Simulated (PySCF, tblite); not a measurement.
# C3H9GaOSi: geometry, infrared bands and NMR shifts

Aim: predict the infrared bands and NMR shifts of C3H9GaOSi (`C=[C](C)[GaH][O][SiH3]`).

The runs use tblite 0.8.0 and PySCF 2.14.0, with density-fitted response routines of our own; the level of theory stands in each step. All values are computed, except where a source is named. Atoms are numbered from 0 throughout.

**1. The starting structure**

15 atoms, charge 0, multiplicity 1; geometry from: force field or distance geometry start.

Bonds of the start (Å): C0–C1 1.30, C1–C2 1.48, C1–Ga3 2.07, Ga3–O4 1.72, O4–Si5 1.71, C0–H6 1.10, C0–H7 1.09, C2–H8 1.12, C2–H9 1.12, C2–H10 1.12, Ga3–H11 1.45, Si5–H12 1.47, Si5–H13 1.47, Si5–H14 1.47.

**2. Relaxing the molecule with GFN2-xTB**

What the job is given:

```
{"job": {"kind": "relax", "xc": "GFN2-xTB", "basis": "xTB"}, "charge": 0, "multiplicity": 1}
C     -2.307300     0.349400    -1.255000
C     -1.495000     0.092300    -0.272200
C     -1.786200    -0.710300     0.931600
Ga     0.471900     0.662900    -0.001300
O      1.564200    -0.640600    -0.268200
Si     3.145500    -0.116900     0.105800
H     -3.326200    -0.063400    -1.176300
H     -2.042300     0.956100    -2.123900
H     -1.183000    -1.655300     0.848900
H     -2.875200    -0.944900     1.007700
H     -1.500000    -0.165200     1.866700
H      0.574700     2.098900    -0.196700
H      3.875000     0.048100    -1.157100
H      3.824700    -1.117700     0.938700
H      3.054700     1.214800     0.729400
```

Command:

```console
OMP_NUM_THREADS=1 python probes_run.py task.json out
```

The driver reads the jobs from task.json and runs them one after another.

Standard output:

```text
step      E/eV     max force
  0    -489.86826    2.470
  1    -490.13543    1.698
  2    -490.26323    1.075
  3    -490.32426    0.821
  4    -490.43277    0.944
  5    -490.48556    0.871
  6    -490.57312    0.535
  7    -490.60926    0.476
  8    -490.63300    0.394
  9    -490.64600    0.381
 10    -490.66732    0.401
 11    -490.68574    0.391
 12    -490.70017    0.254
 13    -490.71006    0.284
 14    -490.71995    0.270
 15    -490.73137    0.301
 16    -490.74149    0.273
 17    -490.74904    0.218
 18    -490.75805    0.238
 19    -490.76917    0.302
 20    -490.78077    0.339
 21    -490.79116    0.288
 22    -490.79998    0.206
 23    -490.80835    0.261
 24    -490.81787    0.326
 25    -490.82727    0.244
 26    -490.83528    0.244
 27    -490.84379    0.276
 28    -490.85385    0.343
 29    -490.86457    0.406
 30    -490.87382    0.300
 31    -490.88067    0.203
 32    -490.88672    0.195
 33    -490.89409    0.268
 34    -490.90295    0.310
 35    -490.91080    0.318
 36    -490.91503    0.294
 37    -490.92168    0.239
 38    -490.92745    0.175
 39    -490.93440    0.151
 40    -490.93987    0.171
 41    -490.94455    0.165
 42    -490.94914    0.183
 43    -490.95749    0.195
 44    -490.96604    0.164
 45    -490.97276    0.180
 46    -490.97730    0.175
 47    -490.98179    0.159
 48    -490.98629    0.181
 49    -490.98986    0.145
 50    -490.99195    0.094
 51    -490.99313    0.083
 52    -490.99414    0.073
 53    -490.99580    0.110
 54    -490.99792    0.108
 55    -490.99960    0.085
 56    -491.00068    0.073
 57    -491.00155    0.075
 58    -491.00276    0.097
 59    -491.00440    0.101
 60    -491.00609    0.093
 61    -491.00741    0.081
 62    -491.00855    0.087
 63    -491.00991    0.111
 64    -491.01171    0.147
 65    -491.01355    0.130
 66    -491.01485    0.110
 67    -491.01575    0.096
 68    -491.01672    0.084
 69    -491.01803    0.110
 70    -491.01972    0.112
 71    -491.02158    0.123
 72    -491.02371    0.140
 73    -491.02653    0.125
 74    -491.03019    0.190
 75    -491.03387    0.179
 76    -491.03679    0.126
 77    -491.03891    0.136
 78    -491.04057    0.109
 79    -491.04207    0.128
 80    -491.04352    0.085
 81    -491.04485    0.103
 82    -491.04607    0.089
 83    -491.04720    0.073
 84    -491.04843    0.084
 85    -491.04966    0.090
 86    -491.05092    0.114
 87    -491.05187    0.065
 88    -491.05259    0.066
 89    -491.05301    0.061
 90    -491.05333    0.050
 91    -491.05374    0.049
 92    -491.05413    0.043
 93    -491.05448    0.040
 94    -491.05471    0.032
 95    -491.05484    0.025
 96    -491.05495    0.026
 97    -491.05511    0.025
 98    -491.05535    0.045
 99    -491.05559    0.043
100    -491.05573    0.032
101    -491.05580    0.020
102    -491.05584    0.016
103    -491.05590    0.023
104    -491.05598    0.027
105    -491.05608    0.038
106    -491.05620    0.024
107    -491.05631    0.023
108    -491.05640    0.023
109    -491.05651    0.028
110    -491.05666    0.044
111    -491.05687    0.042
112    -491.05710    0.029
113    -491.05725    0.025
114    -491.05734    0.022
115    -491.05741    0.020
116    -491.05750    0.021
117    -491.05763    0.028
118    -491.05776    0.031
119    -491.05787    0.028
120    -491.05795    0.023
121    -491.05802    0.027
122    -491.05811    0.032
123    -491.05819    0.027
124    -491.05826    0.018
125    -491.05832    0.022
126    -491.05839    0.026
127    -491.05848    0.029
128    -491.05860    0.031
129    -491.05872    0.032
130    -491.05884    0.036
131    -491.05902    0.034
132    -491.05932    0.058
133    -491.05979    0.078
134    -491.06031    0.076
135    -491.06098    0.060
136    -491.05982    0.217
137    -491.06182    0.048
138    -491.06209    0.033
139    -491.06232    0.056
140    -491.06240    0.040
141    -491.06249    0.013
142    -491.06254    0.018
143    -491.06259    0.017
144    -491.06264    0.022
145    -491.06272    0.023
146    -491.06280    0.023
147    -491.06287    0.019
148    -491.06290    0.009
```

Hardware: 1 thread of Intel Xeon Platinum 8488C, shared host.

Relaxation path: (not every step is listed)

```csv
step,energy from step 0 (eV),largest force (eV/Å)
0,0.0000,2.4696
1,-0.2672,1.6977
2,-0.3950,1.0746
3,-0.4560,0.8215
4,-0.5645,0.9440
5,-0.6173,0.8705
6,-0.7049,0.5349
7,-0.7410,0.4761
8,-0.7647,0.3938
21,-0.9229,0.2880
34,-1.0347,0.3104
47,-1.1135,0.1591
60,-1.1378,0.0927
73,-1.1583,0.1253
86,-1.1827,0.1136
99,-1.1873,0.0429
112,-1.1888,0.0291
125,-1.1901,0.0223
138,-1.1938,0.0330
143,-1.1943,0.0170
144,-1.1944,0.0224
145,-1.1945,0.0232
146,-1.1945,0.0230
147,-1.1946,0.0186
148,-1.1946,0.0093
```

Distances of close pairs at the start and the end, largest changes first:

```csv
bond,before (Å),after (Å),change (Å)
Ga3–Si5,2.787,3.380,+0.593
Ga3–H11,1.453,1.576,+0.123
O4–Si5,1.707,1.631,-0.077
C1–Ga3,2.066,2.026,-0.039
C2–H8,1.124,1.093,-0.031
Ga3–O4,1.721,1.749,+0.028
C2–H9,1.117,1.090,-0.027
C2–H10,1.120,1.093,-0.026
```

The final coordinates are the input of the step that follows.

**3. Harmonic vibrations with GFN2-xTB**

What the job is given:

```
{"job": {"kind": "ir", "xc": "GFN2-xTB", "basis": "xTB"}, "charge": 0, "multiplicity": 1}
C     -2.607318     0.568364    -0.861046
C     -1.516757     0.108054    -0.266657
C     -1.484558    -0.993791     0.742795
Ga     0.235609     0.979490    -0.792237
O      1.756298     0.409745    -0.142603
Si     3.168861    -0.134269     0.463554
H     -3.596679     0.176439    -0.663556
H     -2.544354     1.375012    -1.582514
H     -0.790988    -1.772708     0.415010
H     -2.470023    -1.431890     0.900563
H     -1.106968    -0.607183     1.693006
H      0.332775     2.179810    -1.808151
H      4.021261    -0.483589    -0.675159
H      2.863111    -1.312865     1.282254
H      3.735315     0.947371     1.272828
```

Standard output:

```text
mode    cm-1     km/mol
  1     -19.7      0.01
  2      41.2      0.12
  3      41.9      0.11
  4      96.8      1.13
  5     105.9      8.27
  6     126.4      5.42
  7     203.4      9.92
  8     261.0      2.72
  9     264.7     11.72
 10     343.9     19.67
 11     355.8     86.11
 12     487.6     34.96
 13     523.0    162.17
 14     613.9     66.96
 15     615.1     52.83
 16     679.3      1.58
 17     768.2    210.59
 18     776.7    220.30
 19     813.5    562.87
 20     892.0     35.32
 21     927.0    436.09
 22     941.3      8.14
 23     987.0     14.08
 24    1026.4      1.73
 25    1154.2     59.01
 26    1380.5     10.47
 27    1396.4      3.17
 28    1449.0      9.05
 29    1459.5     11.91
 30    1551.1    550.34
 31    1676.1     36.44
 32    2201.9    374.51
 33    2221.6    402.40
 34    2236.1    110.29
 35    2955.7     14.89
 36    2970.2     10.92
 37    3000.4     44.54
 38    3009.4     19.57
 39    3043.0     64.20
```

Which atoms move in the most intense modes:

```csv
cm⁻¹,km/mol,atoms
523,162.2,H11 84 %
768,210.6,"H14 49 %, H12 44 %"
777,220.3,"H13 61 %, H12 19 %, H14 15 %"
814,562.9,"H13 31 %, H12 27 %, H14 27 %, Si5 14 %"
927,436.1,"O4 74 %, Si5 18 %"
1551,550.3,H11 94 %
2202,374.5,H13 86 %
2222,402.4,"H14 52 %, H12 43 %"
```

**4. NMR shieldings: PBE0/pcSseg-1**

Settings changed since step 3:

```diff
@@ -1,2 +1,2 @@
-{"job": {"kind": "ir", "xc": "GFN2-xTB", "basis": "xTB"}, "charge": 0, "multiplicity": 1}
+{"job": {"kind": "nmr", "xc": "PBE0", "basis": "pcSseg-1"}, "charge": 0, "multiplicity": 1}
 C     -2.607318     0.568364    -0.861046
```

Method: GIAO PBE0/pcSseg-1 NMR shielding, non-relativistic, gas phase.

Standard output:

```text
coarse grid: 56800 points
cycle   1  E = -2408.2795808187  dE = -1.126e-01  |g| = 1.294e+00  |ddm| = 3.644e+00
cycle   2  E = -2407.7210491413  dE =  5.585e-01  |g| = 2.123e+00  |ddm| = 2.091e+00
cycle   3  E = -2408.4642386251  dE = -7.432e-01  |g| = 3.799e-01  |ddm| = 1.646e+00
cycle   4  E = -2408.4898216171  dE = -2.558e-02  |g| = 1.034e-01  |ddm| = 3.107e-01
cycle   5  E = -2408.4911635096  dE = -1.342e-03  |g| = 1.972e-02  |ddm| = 8.248e-02
cycle   6  E = -2408.4912397158  dE = -7.621e-05  |g| = 5.040e-03  |ddm| = 2.125e-02
cycle   7  E = -2408.4912438081  dE = -4.092e-06  |g| = 2.630e-03  |ddm| = 4.997e-03
final grid: 118400 points
cycle   8  E = -2408.4913029848  dE =  3.548e-06  |g| = 4.588e-03  |ddm| = 5.863e-03
cycle   9  E = -2408.4912909824  dE =  1.200e-05  |g| = 8.217e-03  |ddm| = 1.006e-02
cycle  10  E = -2408.4913083523  dE = -1.737e-05  |g| = 2.740e-04  |ddm| = 6.537e-03
cycle  11  E = -2408.4913083707  dE = -1.848e-08  |g| = 3.811e-05  |ddm| = 2.578e-04
cycle  12  E = -2408.4913083710  dE = -2.210e-10  |g| = 7.150e-06  |ddm| = 2.871e-05
converged SCF energy = -2408.4913083710

GIAO shielding tensors (ppm)
atom      isotropic    diamagn.    paramagn.     s11        s22        s33       span
  0 C       50.818     252.567    -201.748    -67.490     71.091    148.854    216.345
  1 C       20.813     265.341    -244.527    -77.056    -20.245    159.740    236.796
  2 C      158.440     246.815     -88.375    144.593    146.759    183.967     39.374
  3 Ga    1392.133    2640.811   -1248.677   1267.313   1315.941   1593.146    325.833
  4 O      264.272     404.162    -139.891    187.513    212.866    392.436    204.922
  5 Si     387.959     880.016    -492.056    345.750    349.862    468.265    122.516
  6 H       25.246      29.955      -4.709     22.080     24.972     28.686      6.606
  7 H       25.804      30.933      -5.129     22.326     23.911     31.176      8.851
  8 H       29.256      31.083      -1.826     24.939     29.242     33.588      8.649
  9 H       29.668      29.955      -0.287     25.930     28.002     35.072      9.142
 10 H       29.328      30.713      -1.385     25.418     28.616     33.950      8.531
 11 H       25.890      28.396      -2.506     19.880     20.680     37.110     17.231
 12 H       26.263      28.632      -2.369     22.804     24.555     31.431      8.626
 13 H       26.178      30.011      -3.834     22.410     25.119     31.004      8.594
 14 H       26.267      28.734      -2.467     22.843     24.528     31.431      8.588
```

Wall time 26 s (1 thread of Intel Xeon Platinum 8488C, shared host); peak memory 0.86 GiB.

The references, computed at this level on geometries of the same kind, shield at (ppm): ¹H TMS 31.72, ¹³C TMS 186.9, ²⁹Si TMS 349.2, ¹⁷O H2O 336.1. Their shielding less the atom's gives the shift. The references are single molecules in the gas phase, so shifts against H2O, NH3, PH3, H3PO4 or CFCl3 are not on the usual liquid scales and can be off by tens of ppm. Atoms listed in one row are averaged.

```csv
atoms,environment,σ (ppm),δ (ppm)
C1,fully substituted alkene carbon,20.8,166.1
C0,terminal =CH2 carbon,50.8,136.1
C2,allylic methyl carbon,158.4,28.5
H6,hydrogen on a terminal =CH2 carbon,25.25,6.47
H7,hydrogen on a terminal =CH2 carbon,25.80,5.91
H11,"hydrogen on a Ga bonded to C, O",25.89,5.83
"H12, H13, H14",hydrogen on a silicon bonded to O,26.24,5.48
"H8, H9, H10",hydrogen on an allylic methyl carbon,29.42,2.30
Ga3,"Ga bonded to C, O, H",1392,–
O4,"oxygen bonded to Ga, Si",264.3,71.8
Si5,"silicon bonded to O, 3 H",388.0,-38.8
```

Charges from the same density, by scheme (e):

```csv
atoms,Mulliken,IAO,Hirshfeld,ESP fit
C0,-0.09,-0.30,-0.11,-0.57
C1,-0.71,-0.23,-0.10,0.04
C2,-0.16,-0.41,-0.12,-0.37
Ga3,0.98,0.78,0.51,0.70
O4,-0.85,-0.85,-0.38,-0.51
Si5,0.74,0.89,0.37,0.59
```

Mayer bond orders: C0–C1 1.96, C1–C2 1.04, C1–Ga3 0.75, Ga3–O4 0.76, O4–Si5 0.97.

**5. Results**

| quantity | value |
| --- | --- |
| strongest single infrared mode (GFN2-xTB) | 814 cm⁻¹, 563 km/mol |
| zero-point energy (GFN2-xTB) | 62.3 kcal/mol |
| ¹³C shifts against TMS (PBE0/pcSseg-1) | 166.1, 136.1, 28.5 ppm |
| ¹H shifts against TMS (PBE0/pcSseg-1, means over atoms taken as alike) | 6.47, 5.91, 5.83, 5.48, 2.30 ppm |
| ¹⁷O shifts against H2O (PBE0/pcSseg-1) | 71.8 ppm |
| ²⁹Si shifts against TMS (PBE0/pcSseg-1) | -38.8 ppm |
| shieldings of Ga (PBE0/pcSseg-1) | Ga3 1392.1 ppm |

What this shows: The optimisation took 148 steps and gained 1.195 eV; among the close pairs (by a distance rule), Ga3–Si5 changed most, from 2.787 to 3.380 Å. The lowest mode is slightly imaginary (20i cm⁻¹), a soft motion within the noise of the Hessian, so the minimum is not strictly shown. The strongest single mode, at 814 cm⁻¹, moves mainly H13, H12 and H14. GFN2-xTB is a fitted tight-binding method: band positions and strengths are rough. Its intensities can rank the bands wrongly. At PBE0/pcSseg-1: The widest tensor belongs to Ga3: span 326 ppm, with a paramagnetic part of -1249 ppm. Spin-orbit coupling is left out, which matters for shieldings and couplings at and beside the heavy atoms.
